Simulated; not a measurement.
# In3C5: one candidate of a structure search

Aim: relax a trial structure of In3C5 and see where it ends.

Computed with an electronic-structure code (DFT PBE, scalar-relativistic, plane waves, PAW, unless a step's input says otherwise).

## (1) The starting structure

The structure is cubic, space group Pm-3m (No. 221). The conventional cell has a = 5.143 Å, b = 5.143 Å, c = 5.143 Å, α = 90.00°, β = 90.00°, γ = 90.00°. Around In (site symmetry 4/mmm) lie 6 C at 2.57 Å. C (site symmetry m-3m) has 6 In at 2.57 Å as nearest neighbours. Around C (site symmetry 4/mmm) lie 4 In at 2.57 Å and 2 C at 2.57 Å. C (site symmetry m-3m) has 6 C at 2.57 Å as nearest neighbours.

Coordinates:

```
CELL_PARAMETERS angstrom
5.14254 0.00000 0.00000
0.00000 5.14254 0.00000
0.00000 0.00000 5.14254
ATOMIC_POSITIONS crystal
In 0.50000 0.00000 0.00000
In 0.00000 0.50000 0.00000
In 0.00000 0.00000 0.50000
C 0.00000 0.00000 0.00000
C 0.00000 0.50000 0.50000
C 0.50000 0.00000 0.50000
C 0.50000 0.50000 0.00000
C 0.50000 0.50000 0.50000
```

The cell is invented: random cell by space group and Wyckoff sites (Pm-3m, No. 221). The dimensions are guesses.

## (2) Probe: one point on a coarse mesh

input.yaml

```yaml
crystal:
  lattice:
    - [5.14253938, 0.0, 0.0]
    - [0.0, 5.14253938, 0.0]
    - [0.0, 0.0, 5.14253938]
  atoms:
    - { symbol: In, position: [0.5, 0.0, 0.0] }
    - { symbol: In, position: [0.0, 0.5, 0.0] }
    - { symbol: In, position: [0.0, 0.0, 0.5] }
    - { symbol: C, position: [0.0, 0.0, 0.0] }
    - { symbol: C, position: [0.0, 0.5, 0.5] }
    - { symbol: C, position: [0.5, 0.0, 0.5] }
    - { symbol: C, position: [0.5, 0.5, 0.0] }
    - { symbol: C, position: [0.5, 0.5, 0.5] }
basis:
  ecutwfc: 420
kpoints:
  mp_grid: { grid: [4, 4, 4] }
hamiltonian:
  xc: pbe
scf:
  occupations: { method: gaussian, width: 0.1 }
  lower_state_search: "off"
output:
  forces: true
  stress: true
  eigenvalues: true
```

Launch:

```
$ dft run input.yaml --threads 1 --pin off --max-ram 2560MiB --backend cpu --events-out ev --progress --plain --runs-dir out
```

Output, cut to the lines that bear on the results:

```text
Warning: RAYON_NUM_THREADS=1 ignored (pool sized by the plan → 1); use --threads N
[...]
Pseudopotentials: kind: paw
Pseudopotential: In, paw, valence charge 13, recommended cutoff 420 eV (normal), In.paw
Pseudopotential: C, paw, valence charge 4, recommended cutoff 420 eV (normal), C.paw
Functional definition: PBE
[...]
Crystal: 8 atoms, lattice volume = 135.998 Å³
Basis set: ecut = 420 eV, 2601 PW (Γ), exchange–correlation on 72×72×72 points (8 copies of the dense FFT grid, shifted against one another)
Bands: 38, of which v1, the nominal top of the filled ones, is band 30 counted from 1 (29 counted from 0)
Symmetry: 48 space group operations
Space group: Pm-3m (ITA 221), of the structure as read, at distance tolerance 5.1e-5 Å
[...]
Entropy (-TS):   -0.047051 eV (-5.881 meV/atom)
Fermi energy:    6.901667 eV
[...]
--- Forces (eV/Å), atoms counted from 1 ---
  atom   1  In    -0.00000000    -0.00000000     0.00000000
  atom   2  In     0.00000000     0.00000000     0.00000000
  atom   3  In     0.00000000     0.00000000     0.00000000
  atom   4  C     -0.00000000     0.00000000     0.00000000
  atom   5  C      0.00000000     0.00000000     0.00000000
  atom   6  C      0.00000000    -0.00000000    -0.00000000
  atom   7  C      0.00000000     0.00000000     0.00000000
  atom   8  C      0.00000000    -0.00000000     0.00000000
[...]
--- Stress (GPa, compression-positive) ---
      -18.780661      -0.000000       0.000000
       -0.000000     -18.780661       0.000000
        0.000000       0.000000     -18.780661
  P = ⅓ Tr σ = -18.7807 GPa (-187.807 kbar)
--- Band table (eV; the first three rows and the last of 10) ---
[...]
```

Run time: 3.4 s. Hardware: 1 thread of Intel Xeon at 2.70GHz, shared host; peak memory 0.4 GiB.

From the probe: pressure -18.8 GPa, largest force 0.00 eV/Å, gap on this mesh none (metal). A guess like this is first relaxed loosely on the coarse mesh.

## (3) Spin check on a coarse mesh

input.yaml

```yaml
crystal:
  lattice:
    - [5.14253938, 0.0, 0.0]
    - [0.0, 5.14253938, 0.0]
    - [0.0, 0.0, 5.14253938]
  atoms:
    - { symbol: In, position: [0.5, 0.0, 0.0] }
    - { symbol: In, position: [0.0, 0.5, 0.0] }
    - { symbol: In, position: [0.0, 0.0, 0.5] }
    - { symbol: C, position: [0.0, 0.0, 0.0], spin: 1.0 }
    - { symbol: C, position: [0.0, 0.5, 0.5], spin: 1.0 }
    - { symbol: C, position: [0.5, 0.0, 0.5], spin: 1.0 }
    - { symbol: C, position: [0.5, 0.5, 0.0], spin: 1.0 }
    - { symbol: C, position: [0.5, 0.5, 0.5], spin: 1.0 }
basis:
  ecutwfc: 420
kpoints:
  mp_grid: { grid: [4, 4, 4] }
hamiltonian:
  xc: pbe
scf:
  occupations: { method: gaussian, width: 0.1 }
  lower_state_search: "off"
output:
  forces: true
  stress: true
  eigenvalues: true
  populations: true
magnetization:
  spin_polarized: true
```

Launch:

```
$ dft run input.yaml --threads 1 --pin off --max-ram 2560MiB --backend cpu --events-out ev --progress --plain --runs-dir out
```

Output, cut to the lines that bear on the results:

```text
[...]
SCF converged after 20 iterations
Magnetization: 0.6530 μB (29.8265 up, 29.1735 down)
Absolute magnetization: 0.6751 μB (∫|ρ↑−ρ↓|, with the PAW one-centre terms)
Spin contamination: 0.0021 ħ² per cell (⟨S²⟩ above its minimum at these occupations)
[...]
Free energy (F): -18027.231980 eV
[...]
E sigma→0 (E₀):  -18027.216157 eV
Entropy (-TS):   -0.031647 eV (-3.956 meV/atom)
Fermi energy:    6.882787 eV
[...]
  P = ⅓ Tr σ = -18.7478 GPa (-187.478 kbar)
--- Band table (eV; the first three rows and the last of 20) ---
[...]
--- Löwdin populations: 8 sites ---
  site symbol       q [e]    m [muB]
     0     In     12.3284    -0.0084
     1     In     12.3284    -0.0084
     2     In     12.3284    -0.0084
     3      C      4.6080     0.2297
     4      C      4.4093     0.1317
     5      C      4.4093     0.1317
     6      C      4.4093     0.1317
     7      C      4.0769     0.0498
  spilling = 0.001726 (of n_electrons = 59.000000)
```

It took 17 s on 1 thread of Intel Xeon at 2.70GHz, shared host; peak memory 0.44 GiB.

By site:

```
atom  moment in the atom's sphere (μB)  Löwdin electrons
 In1                              0.00             12.33
 In2                              0.00             12.33
 In3                              0.00             12.33
  C4                              0.18              4.61
  C5                              0.11              4.41
  C6                              0.11              4.41
  C7                              0.11              4.41
  C8                              0.04              4.08
```

The same cell is solved with trial moments on C. The largest site moment that stays is 0.18 μB and the cell's total 0.65 μB. The workflow keeps spin only above 0.25 μB on a site, so the next run goes without spin, although a moment survived, so a magnetic state may lie a little lower.

[end of part 1 of 4]
